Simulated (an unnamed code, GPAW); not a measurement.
## A script for B₄SbP₃ (GLLB-SC)

These are simulated results from GPAW 26.7.0, not measurements. The cell was built from a prototype and was relaxed with r2SCAN in plane waves (unnamed code). It may be hypothetical. All runs are without spin polarisation.

It is tetragonal, I-42m (No. 121); conventional cell a = 4.712 Å, c = 9.393 Å, 13.03 Å³ an atom. P has 4 B at 2.00 Å; B has 3 P at 1.96–2.00 Å and 1 Sb at 2.21 Å; P has 4 B at 1.96 Å; Sb has 4 B at 2.21 Å.

GLLB-SC is a model potential. Its fundamental gap is the Kohn-Sham gap plus a derivative discontinuity, which the script evaluates at the band edges among the listed k points. Its total energy isn't variational and serves nothing here.

Input script:

```python
import json
from ase import Atoms
from gpaw import GPAW, PW, FermiDirac

atoms = Atoms(['P', 'B', 'P', 'B', 'P', 'B', 'Sb', 'B'],
              cell=[[-2.35595517, 2.35595517, 4.69651298], [2.35595517, -2.35595517, 4.69651298], [2.35595517, 2.35595517, -4.69651298]],
              scaled_positions=[[0.25, 0.75, 0.5], [0.859730418, 0.406056225, 0.0], [0.5, 0.5, 0.0], [0.140269582, 0.140269582, 0.546325807], [0.75, 0.25, 0.5], [0.406056225, 0.859730418, 0.0], [0.0, 0.0, 0.0], [0.593943775, 0.593943775, 0.453674193]],
              pbc=True)
calc = GPAW(mode=PW(400), xc='GLLBSC', kpts={'size': (6, 6, 6), 'gamma': True},
            occupations=FermiDirac(0.02), maxiter=100, legacy_gpaw=True, txt='gpaw.txt')
atoms.calc = calc
res = {'energy': atoms.get_potential_energy(force_consistent=True)}
res['electrons'] = calc.get_number_of_electrons()
res['k'] = calc.get_ibz_k_points().tolist()
res['levels'] = [calc.get_eigenvalues(kpt=i).tolist() for i in range(len(res['k']))]
points = [[0.0, 0.0, 0.0], [0.0, 0.0, 0.5], [0.25, 0.25, 0.25], [0.0, 0.5, 0.0], [0.5, 0.5, -0.5], [0.31291, 0.68709, -0.31291], [-0.31291, 0.31291, 0.31291], [-0.125821, 0.125821, 0.5], [0.5, 0.5, -0.125821], [0.184896, 0.184896, -0.184896]]
bands = calc.fixed_density(kpts=points, symmetry='off', nbands=round(res['electrons']) // 2 + 6, convergence={'bands': -2}, txt='bands.txt')
res['points'] = [bands.get_eigenvalues(kpt=i).tolist() for i in range(len(points))]
homo, lumo = bands.get_homo_lumo()
potential = calc.hamiltonian.xc.response.calculate_discontinuity_potential(homo, lumo)
res['discontinuity'] = bands.hamiltonian.xc.response.calculate_discontinuity(potential)
json.dump(res, open('results.json', 'w'))
print('free energy (eV):', round(res['energy'], 5))
```

Command: `python run.py`.

The log gpaw.txt, trimmed of paths, versions and times, then the last line on the terminal. An iter line gives the energy in eV and the logarithms of the changes of orbitals (plane waves alone) and density (c: converged):

```
___ ___ ___ _ _ _
 |   |   |_  | | | |

 | | | | | . | | | |

 |__ |  _|___|_____|  26.7.0
 |___|_|

Input parameters:
  kpts: {gamma: True,
         size: (6, 6, 6)}
  maxiter: 100
  mode: {ecut: 400.0,
         name: pw}
  occupations: {fixmagmom: False,
                name: fermi-dirac,
                width: 0.02}
  xc: GLLBSC

System changes: positions, numbers, cell, pbc, initial_charges, initial_magmoms

Initialize ...

species:
  P:
    name:    Phosphorus
    Z:       15.0
    valence: 5
    core:    10
    charge:  0.0  # [|e|]
    compensation charges:
      type: gauss
      rc: 0.30  # [Å]
      lmax: 2
    cutoffs:
      filter: 1.69  # [Å]
      core: 1.81  # [Å]
    projectors
    | kind |    occ | energy [eV] | rcut [Å] |

    |------|--------|-------------|----------|

    |   3s |  2.000 |     -16.108 |    0.953 |

    |   3p |  3.000 |      -7.835 |    0.953 |

    |    s |        |      11.103 |    0.953 |

    |    p |        |      19.376 |    0.953 |

    |    d |        |       0.000 |    0.953 |

    Using partial waves for P as LCAO basis

  B:
    name:    Boron
    Z:       5.0
    valence: 3
    core:    2
    charge:  0.0  # [|e|]
    compensation charges:
      type: gauss
      rc: 0.20  # [Å]
      lmax: 2
    cutoffs:
      filter: 1.14  # [Å]
      core: 1.38  # [Å]
    projectors
    | kind |    occ | energy [eV] | rcut [Å] |

    |------|--------|-------------|----------|

    |   2s |  2.000 |     -10.319 |    0.635 |

    |   2p |  1.000 |      -4.115 |    0.635 |

    |    s |        |      16.892 |    0.635 |

    |    p |        |      23.096 |    0.635 |

    |    d |        |       0.000 |    0.635 |

    Using partial waves for B as LCAO basis

  Sb:
    name:    Antimony
    Z:       51.0
    valence: 15
    core:    36
    charge:  0.0  # [|e|]
    compensation charges:
      type: gauss
      rc: 0.36  # [Å]
      lmax: 2
    cutoffs:
      filter: 2.23  # [Å]
      core: 2.23  # [Å]
    projectors
    | kind |    occ | energy [eV] | rcut [Å] |

    |------|--------|-------------|----------|

    |   5s |  2.000 |     -14.453 |    1.154 |

    |   5p |  3.000 |      -6.823 |    1.233 |

    |   4d | 10.000 |     -35.067 |    1.196 |

    |    s |        |      12.758 |    1.154 |

    |    p |        |      20.389 |    1.233 |

    |    d |        |      -7.855 |    1.196 |

    Using partial waves for Sb as LCAO basis

Reference energy: -206726.536629  # eV

Spin-paired calculation

Convergence criteria:
 Maximum [total energy] change in last 3 cyles: 0.0005 eV / valence electron
 Maximum integral of absolute [dens]ity change: 0.0001 electrons / valence electron
 Maximum integral of absolute [eigenst]ate change: 4e-08 eV^2 / valence electron
 Maximum number of scf [iter]ations: 100
 (Square brackets indicate name in SCF output, whereas a 'c' in
 the SCF output indicates the quantity has converged.)

Symmetries present (total): 8

  ( 1  0  0)  ( 1  0  0)  ( 0  1  0)  ( 0  1  0)  ( 0  0  1)  ( 0  0  1)
  ( 0  1  0)  ( 0  1  0)  ( 1  0  0)  ( 1  0  0)  (-1 -1 -1)  (-1 -1 -1)
  ( 0  0  1)  (-1 -1 -1)  ( 0  0  1)  (-1 -1 -1)  ( 1  0  0)  ( 0  1  0)

  (-1 -1 -1)  (-1 -1 -1)
[... 4 lines left out ...]
30 k-points in the irreducible part of the Brillouin zone
       k-points in crystal coordinates                weights
   0:     0.00000000    0.00000000    0.00000000          1/216
   1:     0.16666667   -0.16666667    0.00000000          4/216
   2:     0.16666667   -0.16666667    0.16666667          4/216
   3:     0.16666667    0.00000000    0.00000000          8/216
   4:     0.16666667    0.16666667   -0.16666667          2/216
   5:     0.33333333   -0.33333333    0.00000000          4/216
   6:     0.33333333   -0.33333333    0.16666667          8/216
   7:     0.33333333   -0.33333333    0.33333333          4/216
   8:     0.33333333   -0.16666667    0.00000000         16/216
   9:     0.33333333   -0.16666667    0.16666667          8/216
          ...
  29:     0.50000000    0.50000000    0.50000000          1/216

Wave functions: Plane wave expansion
  Cutoff energy: 400.000 eV
  Number of coefficients (min, max): 1871, 1918
  Pulay-stress correction: 0.000000 eV/Ang^3 (de/decut=0.000000)
  Using FFTW library
  ScaLapack parameters: grid=1x1, blocksize=None
  Wavefunction extrapolation:
    Improved wavefunction reuse through dual PAW basis

Occupation numbers: Fermi-Dirac:
  width: 0.0200  # eV

Eigensolver
   Davidson(niter=2)

Densities:
  Coarse grid: 27*27*27 grid
  Fine grid: 54*54*54 grid
  Total Charge: 0.000000

Density mixing:
  Method: separate
  Backend: msr1
  Linear mixing parameter: 0.05
  old densities: 10
  Width of damping distribution: 1.1
  Damping of long wavelength oscillations: 20

Hamiltonian:
  XC and Coulomb potentials evaluated on a 54*54*54 grid
  Using the GLLBSC Exchange-Correlation functional
  External potential:
    NoExternalPotential

XC parameters: GLLBSC functional being used consists of
  -----------------------------------------------------------------------
  | Weight | Module     | Description                                   |

  -----------------------------------------------------------------------
  |  1.000 | SCREENING  | GGA_X_PBE_SOL with 2 nearest neighbor stencil |

  |  1.000 | RESPONSE   | eps=0.0500 eV                                 |

  |  1.000 | XC         | GGA_C_PBE_SOL with 2 nearest neighbor stencil |

  -----------------------------------------------------------------------

Total number of cores used: 1

Number of atoms: 8
Number of atomic orbitals: 37
Number of bands in calculation: 30
Number of valence electrons: 42
Bands to converge: occupied

... initialized

Initializing position-dependent things.

Density initialized from atomic densities
Creating initial wave functions:
  30 bands from LCAO basis set
Positions:
   0 P      2.355955    0.000000    2.348256    ( 0.0000,  0.0000,  0.0000)
   1 B     -1.068836    1.068836    5.944783    ( 0.0000,  0.0000,  0.0000)
   2 P      0.000000    0.000000    4.696513    ( 0.0000,  0.0000,  0.0000)
   3 B      1.287119    1.287119   -1.248270    ( 0.0000,  0.0000,  0.0000)
   4 P     -0.000000    2.355955    2.348256    ( 0.0000,  0.0000,  0.0000)
   5 B      1.068836   -1.068836    5.944783    ( 0.0000,  0.0000,  0.0000)
   6 Sb     0.000000    0.000000    0.000000    ( 0.0000,  0.0000,  0.0000)
   7 B      1.068836    1.068836    3.448243    ( 0.0000,  0.0000,  0.0000)

Unit cell:
           periodic     x           y           z      points  spacing
  1. axis:    yes   -2.355955    2.355955    4.696513    27     0.1560
  2. axis:    yes    2.355955   -2.355955    4.696513    27     0.1560
  3. axis:    yes    2.355955    2.355955   -4.696513    27     0.1234

  Lengths:   5.758323   5.758323   5.758323
  Angles:  131.698466 131.698466  70.705685

Effective grid spacing dv^(1/3) = 0.1743

iter:   1   -50.189201
iter:   2   -54.718891   -0.78  -0.90
iter:   3   -54.655908   -1.89  -0.82
iter:   4   -54.599367   -1.52  -0.85
iter:   5   -55.765141   -1.85  -0.94
iter:   6   -57.461140   -2.02  -0.85
iter:   7   -52.916992   -1.19  -0.78
iter:   8   -53.601940   -2.54  -1.08
iter:   9   -52.194104   -1.70  -1.02
iter:  10   -52.424914   -3.28  -1.29
iter:  11   -51.770814   -1.59  -1.23
iter:  12   -51.757056   -2.54  -2.32
iter:  13   -51.781161   -3.98  -2.32
iter:  14   -51.791035   -4.21  -2.88
iter:  15   -51.784954c  -5.70  -2.86
iter:  16   -51.778834c  -5.08  -3.12
iter:  17   -51.779659c  -7.08  -3.55
iter:  18   -51.780279c  -6.81  -3.95
iter:  19   -51.780057c  -8.25c -4.48c

Converged after 19 iterations.

Energy contributions relative to reference atoms: (reference = -206726.536629)

Kinetic:        +98.505405
Potential:      -87.310427
External:        +0.000000
XC:             -63.084987
Entropy (-ST):   -0.000000
Local:           +0.109952
SIC:             +0.000000
--------------------------
Free energy:    -51.780057
Extrapolated:   -51.780057

GLLBSC response reference energy: 7.96749 eV (from HOMO)

Showing only first 2 kpts
 Kpt  Band  Eigenvalues  Occupancy
  0    19      7.96742    2.00000
  0    20      7.96745    2.00000
  0    21      9.08506    0.00000
  0    22      9.43272    0.00000

  1    19      6.78171    2.00000
  1    20      7.82078    2.00000
  1    21      9.45945    0.00000
  1    22     11.41002    0.00000

Fermi level: 8.35513

Gap: 1.055 eV
Transition (v -> c):
  (s=0, k=0, n=20, [0.00, 0.00, 0.00]) -> (s=0, k=4, n=21, [0.17, 0.17, -0.17])
Direct/indirect transitions are different
Direct gap: 1.118 eV
Transition at: (s=0, k=0, n=20, [0.00, 0.00, 0.00])

free energy (eV): -51.78006
```

The gap in the log is over the mesh alone; results.json adds the listed points. GLLB-SC gives a gap of 1.48 eV (1.056 eV Kohn-Sham over the listed points plus 0.426 eV discontinuity). On the same cell, plane-wave PBE (unnamed code, 8×8×8 k points and the special points) gives a gap of 1.00 eV and r2SCAN a gap of 1.15 eV; on shared hosts these took about 24 and 48 core-seconds on the 8-atom cell. Spin-orbit coupling, left out in all these runs, can cut or reorder the gap by tenths of an eV, up to about 1 eV with Pb or Bi.

No spin-orbit coupling is included; it can move band edges with weight on the heavy atoms by tenths of an eV.
